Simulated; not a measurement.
# Si96C95: the cost of one run

Program: an electronic-structure code, PAW, plane waves. These are calculated values, not measurements.

### Step 1. The system as built

191 atoms (96 Si, 95 C); a = 12.312 Å, b = 15.994 Å, c = 10.076 Å, α = 90.00°, β = 90.00°, γ = 90.00°. All atoms were shaken off their sites by about 0.02 Å along each axis. Defect site 1: (0.500, 0.444, 0.438). Starting moments add up to 1 μB.

Plan of the steps: (2) PBEsol relaxation at the single k point (¼, ¼, ¼), on 1 × NVIDIA GB300 Max-Q with 8 threads of Arm Neoverse-V2; (3) HSE06 single point at the single k point (¼, ¼, ¼), on 1 × NVIDIA GB300 Max-Q with 8 threads of Arm Neoverse-V2; (4) r²SCAN single point at the single k point (¼, ¼, ¼), on 1 × NVIDIA GB300 Max-Q with 8 threads of Arm Neoverse-V2.

### Step 2. PBEsol relaxation in the fixed cell

in.yaml reads:

```yaml
crystal:
  lattice:
    - [12.312272, 0.000000, 0.000000]
    - [0.000000, 15.994110, 0.000000]
    - [0.000000, 0.000000, 10.075947]
  atoms:
    - { symbol: Si, position: [0.000187, 0.000698, 0.497600] }
    - { symbol: Si, position: [0.250217, 0.000516, 0.502563] }
    - { symbol: Si, position: [0.121021, 0.166320, 0.501123] }
    - { symbol: Si, position: [0.996911, 0.333254, 0.499192] }
    # ... 7 atom lines left out here ...
    - { symbol: Si, position: [0.499369, 0.331816, 0.497227], spin: 0.25 }
    - { symbol: Si, position: [0.374308, 0.500235, 0.499256], spin: 0.25 }
    # ... 4 atom lines left out here ...
    - { symbol: Si, position: [0.625656, 0.498478, 0.502764], spin: 0.25 }
    # ... 17 atom lines left out here ...
    - { symbol: Si, position: [0.499644, 0.444042, 0.249844], spin: 0.25 }
    # ... 72 atom lines left out here ...
    - { symbol: C, position: [0.377029, 0.499338, 0.188967] }
    # ... 22 atom lines left out here ...
    - { symbol: C, position: [0.498937, 0.335074, 0.686950] }
    # ... 18 atom lines left out here ...
    - { symbol: C, position: [0.251604, 0.445709, 0.439735] }
    # ... 3 atom lines left out here ...
    - { symbol: C, position: [0.624347, 0.280683, 0.439570] }
    - { symbol: C, position: [0.375690, 0.610214, 0.436589] }
    # ... 35 atom lines left out here ...
  symmetry: { detect: false }
kpoints:
  mp_grid: { grid: [1, 1, 1], shift: [0.25, 0.25, 0.25] }
hamiltonian:
  xc: pbesol
total_charge: -1
magnetization:
  spin_polarized: true
  initial_magnetization: 1
  spin_locking: { lock_magnetization: hard }
scf:
  occupations: { method: fermi_dirac, width: 0.01 }
relax:
  f_tol: 0.03
  max_steps: 80
  escape_saddle: false
  adjacent_minimum: "off"
output:
  forces: true
  eigenvalues: true
  populations: true
  charged_corrections: { epsilon: 9.7 }
```

Command:

```
$ dft run in.yaml --threads 8 --pin off --max-ram 118750MiB --runs-dir r --events-out ev --progress --plain --backend cuda --devices 0,
```

Q: Estimate wall time and peak memory on 1 × NVIDIA GB300 Max-Q with 8 threads of Arm Neoverse-V2, shared host.

About 58 s, with a peak of 2.5 GiB on the host.
